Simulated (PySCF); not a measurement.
# FeN3H6: ligand-field states, spin distribution, part 2 of 2

PySCF 2.14.0. Atoms count from 0.

## 7. Spin distribution: unrestricted DFT, spin states

The job: settings as JSON, then the geometry in Å.

```
{"job": {"kind": "spin", "xc": "PBE0"}, "charge": 0, "metal": "Fe", "open_shell": "d5"}
Fe     0.000000     0.000000     0.000000
N      1.858555     0.000009    -0.000000
H      2.444074     0.822369    -0.000000
H      2.444082    -0.822345    -0.000000
N     -0.929285     1.609551     0.000000
H     -1.934229     1.705446     0.000000
H     -0.509870     2.527810     0.000000
N     -0.929270    -1.609560     0.000000
H     -0.509845    -2.527815     0.000000
H     -1.934213    -1.705465     0.000000
```

Level: unrestricted DFT energies of the spin multiplicities at one geometry, beside CASSCF and NEVPT2 of the metal shell.

The log of the run:

```text
multiplicity 6
final grid: 78464 points
cycle   1  E = -1440.0187545692  dE =  3.949e-02  |g| = 5.564e-01  |ddm| = 4.896e-01
cycle   2  E = -1439.5457234894  dE =  4.730e-01  |g| = 1.426e+00  |ddm| = 9.733e-01
cycle   3  E = -1440.1023730424  dE = -5.566e-01  |g| = 3.929e-02  |ddm| = 6.887e-01
cycle   4  E = -1440.1029166703  dE = -5.436e-04  |g| = 2.417e-02  |ddm| = 5.280e-02
cycle   5  E = -1440.1031107487  dE = -1.941e-04  |g| = 9.471e-03  |ddm| = 1.828e-02
cycle   6  E = -1440.1031494116  dE = -3.866e-05  |g| = 1.487e-03  |ddm| = 7.140e-03
cycle   7  E = -1440.1031547835  dE = -5.372e-06  |g| = 8.986e-04  |ddm| = 4.691e-03
cycle   8  E = -1440.1031551395  dE = -3.560e-07  |g| = 4.798e-04  |ddm| = 1.108e-03
converged SCF energy = -1440.1031551395
multiplicity 4
final grid: 78464 points
cycle   1  E = -1439.9124959855  dE =  3.607e-02  |g| = 6.330e-01  |ddm| = 5.403e-01
cycle   2  E = -1438.5569480020  dE =  1.356e+00  |g| = 2.213e+00  |ddm| = 1.805e+00
cycle   3  E = -1440.0218607274  dE = -1.465e+00  |g| = 5.114e-02  |ddm| = 1.586e+00
cycle   4  E = -1440.0225925542  dE = -7.318e-04  |g| = 3.294e-02  |ddm| = 6.252e-02
cycle   5  E = -1440.0231059880  dE = -5.134e-04  |g| = 9.455e-03  |ddm| = 2.613e-02
cycle   6  E = -1440.0231843887  dE = -7.840e-05  |g| = 6.033e-03  |ddm| = 1.155e-02
cycle   7  E = -1440.0232336176  dE = -4.923e-05  |g| = 3.222e-03  |ddm| = 9.007e-03
cycle   8  E = -1440.0232898989  dE = -5.628e-05  |g| = 3.335e-03  |ddm| = 1.385e-02
cycle   9  E = -1440.0233380468  dE = -4.815e-05  |g| = 2.738e-03  |ddm| = 1.118e-02
cycle  10  E = -1440.0233208771  dE =  1.717e-05  |g| = 2.616e-03  |ddm| = 4.135e-03
cycle  11  E = -1440.0233116790  dE =  9.198e-06  |g| = 2.517e-03  |ddm| = 2.655e-03
cycle  12  E = -1440.0232901460  dE =  2.153e-05  |g| = 2.201e-03  |ddm| = 7.806e-03
cycle  13  E = -1440.0232901180  dE =  2.798e-08  |g| = 1.797e-03  |ddm| = 8.532e-03
cycle  14  E = -1440.0232971775  dE = -7.060e-06  |g| = 1.174e-03  |ddm| = 1.166e-02
cycle  15  E = -1440.0233175413  dE = -2.036e-05  |g| = 9.014e-04  |ddm| = 1.274e-02
cycle  16  E = -1440.0233345578  dE = -1.702e-05  |g| = 7.592e-04  |ddm| = 1.489e-02
cycle  17  E = -1440.0233422971  dE = -7.739e-06  |g| = 9.592e-04  |ddm| = 1.119e-02
cycle  18  E = -1440.0233461381  dE = -3.841e-06  |g| = 2.860e-04  |ddm| = 1.082e-02
cycle  19  E = -1440.0233464593  dE = -3.212e-07  |g| = 1.521e-04  |ddm| = 1.820e-03
converged SCF energy = -1440.0233464593
```

It took 13 s on 1 thread of Arm Neoverse V2, shared host; peak memory 0.55 GiB.

## 8. Ligand-field states: state-averaged CASSCF (basis x2c-TZVPall)

The job, as its differences from that of step 7:

```diff
@@ -1,2 +1,2 @@
-{"job": {"kind": "spin", "xc": "PBE0"}, "charge": 0, "metal": "Fe", "open_shell": "d5"}
+{"job": {"kind": "lf", "basis": "x2c-TZVPall", "nevpt": true}, "charge": 0, "metal": "Fe", "open_shell": "d5"}
 Fe     0.000000     0.000000     0.000000
```

Method: state-averaged CASSCF of the metal d shell, SC-NEVPT2 on the averaged canonical orbitals, state-interaction spin-orbit coupling.

The log of the run:

```text
basis functions 177, electrons 53, active (5e, 5o)
stage 1: DIIS on the effective Fock matrix, level shift 0.30
cycle   1  E = -1431.1977107082  dE = -1.431e+03  max|g| = 3.213e+00
cycle   2  E = -1435.8139634775  dE = -4.616e+00  max|g| = 1.727e+00
cycle   3  E = -1437.7002856941  dE = -1.886e+00  max|g| = 1.337e+00
cycle   4  E = -1437.5670285353  dE =  1.333e-01  max|g| = 6.597e-01
cycle   5  E = -1437.8195437491  dE = -2.525e-01  max|g| = 4.232e-01
cycle   6  E = -1438.0430393882  dE = -2.235e-01  max|g| = 2.904e-01
cycle   7  E = -1438.0783024883  dE = -3.526e-02  max|g| = 1.866e-01
cycle   8  E = -1438.0974356822  dE = -1.913e-02  max|g| = 1.438e-01
cycle   9  E = -1437.9004364006  dE =  1.970e-01  max|g| = 4.361e-01
cycle  10  E = -1437.3527742226  dE =  5.477e-01  max|g| = 8.148e-01
cycle  11  E = -1436.6838252932  dE =  6.689e-01  max|g| = 1.146e+00
cycle  12  E = -1436.0632739067  dE =  6.206e-01  max|g| = 1.413e+00
cycle  13  E = -1435.5595798479  dE =  5.037e-01  max|g| = 1.564e+00
cycle  14  E = -1435.1446821642  dE =  4.149e-01  max|g| = 1.817e+00
cycle  15  E = -1434.4207576927  dE =  7.239e-01  max|g| = 2.089e+00
stage 2: quasi-Newton rotations from the point of smallest gradient
cycle  18  E = -1438.1219883346  dE = -2.455e-02  max|g| = 5.066e-02
cycle  19  E = -1438.1271789014  dE = -5.191e-03  max|g| = 1.344e-02
cycle  20  E = -1438.1277341870  dE = -5.553e-04  max|g| = 6.187e-03
cycle  21  E = -1438.1278231447  dE = -8.896e-05  max|g| = 1.987e-03
cycle  22  E = -1438.1278291879  dE = -6.043e-06  max|g| = 3.979e-04
cycle  23  E = -1438.1278297261  dE = -5.381e-07  max|g| = 2.092e-04
cycle  24  E = -1438.1278298094  dE = -8.334e-08  max|g| = 5.563e-05
cycle  25  E = -1438.1278298194  dE = -9.971e-09  max|g| = 2.255e-05
cycle  26  E = -1438.1278298211  dE = -1.754e-09  max|g| = 4.364e-06
converged average energy = -1438.1278298211

 mult deg   label        CASSCF/cm-1   NEVPT2/cm-1
   6   1   6A1'                0.0           0.0
   4   2   4E'             28487.2       23683.1
   4   2   4E''            29687.9       24352.6
   4   1   4A2''           28563.0       26384.1
   4   1   4A1''           29493.1       26980.7
   4   2   4E'             30597.4       27554.5
   4   1   4A1'            30370.2       27654.4
   4   2   4E''            31817.0       27866.5
   4   2   4E'             35498.6       29856.2
   4   1   4A2'            35746.3       30817.1
   4   1   4A1'            37877.6       33012.8
   2   2   2E''            42930.5       36930.4
   2   2   2E''            42258.6       38351.1
   2   2   2E'             42729.4       38360.3
   4   2   4E''            41487.4       38399.4
   2   2   2E''            47374.1       38445.2
   2   2   2E'             42571.9       38530.5
   2   1   2A1'            42182.8       39016.7
   2   1   2A1''           42783.5       39255.1
   2   2   2E'             47259.3       39311.6
   2   1   2A2''           42892.5       39425.5
   2   1   2A2'            47704.9       40290.7
   2   1   2A2'            43988.3       40619.1
   2   1   2A1'            43997.5       40637.8
   2   1   2A1'            48546.0       41352.6
   2   1   2A2''           49245.6       41418.2
   2   2   2E'             49131.4       42152.8
   2   1   2A1''           49300.5       42200.2
   2   2   2E''            49177.7       42585.6
   2   1   2A1''           48288.2       42718.8
   2   1   2A2''           48634.8       43349.0
   4   1   4A2'            51112.2       43769.9
   2   2   2E'             51801.4       44191.7
   4   1   4A2''           52080.7       44450.9
   4   1   4A1''           52590.0       44535.4
   4   2   4E''            52762.8       45493.3
   2   1   2A2'            52552.8       46140.0
   2   2   2E''            52224.3       46752.3
   2   1   2A1'            53019.8       47145.7
   2   2   2E'             50528.2       48108.2
   2   2   2E'             56809.9       49901.0
   2   2   2E''            55227.6       50602.4
   2   2   2E'             59787.5       50849.0
   2   1   2A1'            61514.6       51864.3
   4   2   4E'             56590.2       52264.6
   2   2   2E''            55916.0       52512.0
   2   2   2E'             59426.9       53927.6
   2   1   2A1''           59888.7       54173.7
   2   1   2A2''           61585.0       54352.5
   2   1   2A2''           59380.3       54744.4
   2   1   2A1''           62275.3       54798.7
   2   2   2E''            61920.5       55403.7
   2   1   2A2'            62971.3       56575.7
   2   2   2E''            73956.5       63167.1
   2   2   2E'             74631.0       64146.7
   2   1   2A1'            77915.6       66352.8
   2   2   2E''            79813.2       68966.8
   2   1   2A2''           80396.7       69102.2
   2   1   2A1''           81502.4       69471.3
   2   2   2E'             80911.3       70474.9

spin-orbit levels / cm-1
      0.00  x2  6A1' 1.00
      1.03  x2  6A1' 1.00
      1.54  x2  6A1' 1.00
  23471.57  x2  4E' 0.99
  23603.34  x2  4E' 0.99
  23738.08  x2  4E' 0.99
  23873.63  x2  4E' 1.00
  24248.62  x2  4E'' 1.00
  24311.45  x2  4E'' 0.99
  24380.48  x2  4E'' 0.99
  24459.13  x2  4E'' 1.00
  26360.71  x2  4A2'' 0.97
  26374.13  x2  4A2'' 0.99
  26958.07  x2  4A1'' 0.97
  26977.10  x2  4A1'' 0.96
  27375.98  x2  4E'' 0.98
  27540.87  x2  4E' 0.99
  27554.93  x2  4E' 0.99
  27567.63  x2  4E' 0.98
  27573.43  x2  4E' 0.98
  27615.78  x2  4E'' 0.51 4A1' 0.47
  27649.14  x2  4A1' 0.99
  27690.38  x2  4A1' 0.52 4E'' 0.46
  27933.33  x2  4E'' 0.94 4E' 0.04
  28251.56  x2  4E'' 0.95 4E' 0.04
  29829.65  x2  4E' 0.97
  29915.42  x2  4E' 0.95 4E'' 0.04
  29971.65  x2  4E' 0.97
  29973.30  x2  4E' 0.97
  30741.10  x2  4A2' 0.95 4A1' 0.03
```

Wall time 9.9 s (1 thread of Arm Neoverse V2, shared host); peak memory 0.45 GiB.

From this job:

```tsv
quantity	value
spin-orbit constant ζ	403 cm⁻¹
```

Powder susceptibility:

```tsv
T (K)	χT (cm³ K/mol)	μ(eff)
2	4.330	5.88
20	4.385	5.92
100	4.385	5.92
300	4.385	5.92
```

## 9. Ligand-field states: state-averaged CASSCF (avg hs)

The job, as its differences from that of step 8:

```diff
@@ -1,2 +1,2 @@
-{"job": {"kind": "lf", "basis": "x2c-TZVPall", "nevpt": true}, "charge": 0, "metal": "Fe", "open_shell": "d5"}
+{"job": {"kind": "lf", "basis": {"metal": "x2c-TZVPall", "ligand": "x2c-SVPall"}, "nevpt": true, "avg": "hs"}, "charge": 0, "metal": "Fe", "open_shell": "d5"}
 Fe     0.000000     0.000000     0.000000
```

With the program's defaults for keys left out, this is: state-averaged CASSCF of the metal d shell, SC-NEVPT2 on the averaged canonical orbitals, state-interaction spin-orbit coupling.

The log of the run:

```text
basis functions 120, electrons 53, active (5e, 5o)
stage 1: DIIS on the effective Fock matrix, level shift 0.30
cycle   1  E = -1431.5773210427  dE = -1.432e+03  max|g| = 3.110e+00
cycle   2  E = -1436.2704632205  dE = -4.693e+00  max|g| = 1.769e+00
cycle   3  E = -1437.9848585220  dE = -1.714e+00  max|g| = 9.774e-01
cycle   4  E = -1437.4173556954  dE =  5.675e-01  max|g| = 6.699e-01
cycle   5  E = -1437.5034730065  dE = -8.612e-02  max|g| = 5.645e-01
cycle   6  E = -1437.6759841683  dE = -1.725e-01  max|g| = 2.691e-01
cycle   7  E = -1437.7947659632  dE = -1.188e-01  max|g| = 2.069e-01
cycle   8  E = -1437.9088471904  dE = -1.141e-01  max|g| = 4.270e-01
cycle   9  E = -1437.9807568358  dE = -7.191e-02  max|g| = 4.464e-01
cycle  10  E = -1437.9844851377  dE = -3.728e-03  max|g| = 4.450e-01
cycle  11  E = -1438.0133945248  dE = -2.891e-02  max|g| = 3.685e-01
cycle  12  E = -1438.0360476910  dE = -2.265e-02  max|g| = 3.696e-01
cycle  13  E = -1438.0098487589  dE =  2.620e-02  max|g| = 3.555e-01
cycle  14  E = -1438.0261123462  dE = -1.626e-02  max|g| = 3.442e-01
cycle  15  E = -1438.0233190938  dE =  2.793e-03  max|g| = 3.434e-01
stage 2: quasi-Newton rotations from the point of smallest gradient
cycle  17  E = -1437.9078268110  dE = -1.131e-01  max|g| = 2.387e-01
cycle  18  E = -1437.9771738454  dE = -6.935e-02  max|g| = 1.037e-01
cycle  20  E = -1438.0324133520  dE = -5.524e-02  max|g| = 1.666e-01
cycle  21  E = -1438.1173312642  dE = -8.492e-02  max|g| = 1.560e-01
cycle  23  E = -1438.1624858373  dE = -4.515e-02  max|g| = 9.703e-02
cycle  24  E = -1438.1717308365  dE = -9.245e-03  max|g| = 5.617e-02
cycle  25  E = -1438.1749066901  dE = -3.176e-03  max|g| = 1.696e-02
cycle  26  E = -1438.1750588698  dE = -1.522e-04  max|g| = 2.320e-03
cycle  27  E = -1438.1750753979  dE = -1.653e-05  max|g| = 9.885e-04
cycle  28  E = -1438.1750783759  dE = -2.978e-06  max|g| = 3.055e-04
cycle  29  E = -1438.1750784920  dE = -1.161e-07  max|g| = 7.785e-05
cycle  30  E = -1438.1750785124  dE = -2.044e-08  max|g| = 4.504e-05
cycle  31  E = -1438.1750785146  dE = -2.210e-09  max|g| = 1.790e-05
cycle  32  E = -1438.1750785150  dE = -3.358e-10  max|g| = 7.257e-06
converged average energy = -1438.1750785150

 mult deg   label        CASSCF/cm-1   NEVPT2/cm-1
   6   1   6A1'                0.0           0.0
   4   2   4E'             31343.9       25974.6
   4   2   4E''            32375.9       27065.6
   4   1   4A2''           31793.9       27645.2
   4   1   4A1''           32473.7       28311.9
   4   2   4E'             33547.4       29240.5
   4   2   4E''            35360.4       29276.4
   4   1   4A1'            33244.2       29341.0
   4   2   4E'             39037.6       32143.1
   4   1   4A2'            39083.2       32584.8
   4   1   4A1'            41527.3       34877.1
   4   2   4E''            44837.0       39432.7
   2   2   2E''            46848.0       40799.9
   2   2   2E''            46461.1       41006.8
   2   2   2E'             46853.9       41288.2
   2   2   2E'             46641.3       41341.6
   2   1   2A1'            46504.5       41491.2
   2   1   2A1''           46839.5       41808.5
   2   1   2A2''           47047.7       41885.2
   2   2   2E''            51884.8       42056.4
   2   2   2E'             52024.9       42739.2
   2   1   2A2'            48086.2       43185.9
   2   1   2A1'            48089.8       43193.0
   2   1   2A2'            52556.5       43763.2
   2   1   2A1'            53344.0       44210.4
   2   1   2A1''           53234.2       44410.6
   2   1   2A2''           53684.9       44557.2
   2   2   2E'             54018.2       45317.0
   2   1   2A2''           54362.9       45739.7
   2   2   2E''            54202.6       45797.3
   2   1   2A1''           54396.7       45802.3
   4   1   4A2'            56109.3       46581.8
   4   1   4A2''           57101.2       47521.8
   2   2   2E'             56536.8       47572.3
   4   1   4A1''           57416.2       47777.9
   4   2   4E''            57424.5       48243.8
   2   2   2E'             55533.0       48906.1
   2   1   2A2'            57437.5       48923.5
   2   2   2E''            57206.9       49150.1
   2   1   2A1'            58567.4       49632.2
   2   2   2E'             62089.1       53107.3
   2   2   2E''            60234.2       53241.7
   2   2   2E''            60588.8       53260.8
   4   2   4E'             60566.7       53533.7
   2   2   2E'             65305.2       54797.3
   2   1   2A1'            67788.0       55226.3
   2   2   2E'             64439.5       56692.4
   2   1   2A2''           64466.9       57030.0
   2   1   2A1''           64873.6       57039.9
   2   1   2A2''           67227.6       57753.1
   2   2   2E''            67327.6       58001.3
   2   1   2A1''           67727.6       58108.1
   2   1   2A2'            68193.1       59101.4
   2   2   2E''            80723.8       67242.4
   2   2   2E'             81191.1       67834.9
   2   1   2A1'            85047.9       71473.1
   2   2   2E''            87280.4       72748.8
   2   1   2A2''           87952.4       73336.3
   2   1   2A1''           88837.5       73951.4
   2   2   2E'             88092.6       74025.4

spin-orbit levels / cm-1
      0.00  x2  6A1' 1.00
      1.08  x2  6A1' 1.00
      1.62  x2  6A1' 1.00
  25754.87  x2  4E' 0.99
  25888.77  x2  4E' 0.99
  26027.57  x2  4E' 0.99
  26168.82  x2  4E' 0.99
  26961.15  x2  4E'' 1.00
  27020.42  x2  4E'' 0.99
  27089.24  x2  4E'' 0.99
  27171.09  x2  4E'' 1.00
  27627.43  x2  4A2'' 0.98
  27643.40  x2  4A2'' 0.99
  28300.38  x2  4A1'' 0.98
  28313.48  x2  4A1'' 0.97
  28769.59  x2  4E'' 0.99
  29064.86  x2  4E'' 0.96
  29220.30  x2  4E' 0.99
  29242.35  x2  4E' 1.00
  29248.03  x2  4E' 0.99
  29256.40  x2  4E' 0.99
  29328.72  x2  4A1' 0.77 4E'' 0.22
  29342.88  x2  4A1' 0.98
  29380.37  x2  4E'' 0.74 4A1' 0.23
  29698.97  x2  4E'' 0.97
  32099.62  x2  4E' 0.97
  32177.99  x2  4E' 0.95
  32241.65  x2  4E' 0.97
  32263.56  x2  4E' 1.00
  32501.92  x2  4A2' 0.93 4A1' 0.04
```

Run time: 5.9 s. Hardware: 1 thread of Arm Neoverse V2, shared host; peak memory 0.33 GiB.

In short:

```tsv
quantity	value
spin-orbit constant ζ	433 cm⁻¹
```

Powder susceptibility:

```tsv
T (K)	χT (cm³ K/mol)	μ(eff)
2	4.325	5.88
20	4.385	5.92
100	4.385	5.92
300	4.385	5.92
```

## 10. The runs side by side

From the NEVPT2 states (cm⁻¹; the spread is that of the fitted one-electron ligand-field levels):

```tsv
step	setting	ground state	next state	orbital spread	Racah B	ζ	μ(eff), 300 K
3	as given	6A1'	4E' at 23805	8987	852	403	5.92
8	basis x2c-TZVPall	6A1'	4E' at 23683	9133	851	403	5.92
9	avg hs	6A1'	4E' at 25975	8605	905	433	5.92
```

## 11. Outcome

This closing draws on all 2 parts.

| quantity | value |
| --- | --- |
| point group | D3h |
| rotational constants (main isotopes) | 5.46, 5.45, 2.73 GHz |
| spin-orbit constant ζ (step 3, state-averaged CASSCF) | 403 cm⁻¹ |
| ground multiplicity, μ(eff) at 300 K (step 3, 3 donors at 1.86 Å) | 6, 5.92 μB |
| ground multiplicity, μ(eff) at 300 K (step 8, 3 donors at 1.86 Å) | 6, 5.92 μB |
| ground multiplicity, μ(eff) at 300 K (step 9, 3 donors at 1.86 Å) | 6, 5.92 μB |
| runs | 1 failed, 0 ended on unsound input |

What this shows: The optimisation took 4 steps and gained 0.092 eV; among the close pairs (by a distance rule), Fe0–N4 changed most, from 1.808 to 1.859 Å. The spread of the ligand-field levels runs from 8605 cm⁻¹ (avg hs) to 9133 cm⁻¹ (basis x2c-TZVPall); μ(eff) at 300 K: 5.92 μB.
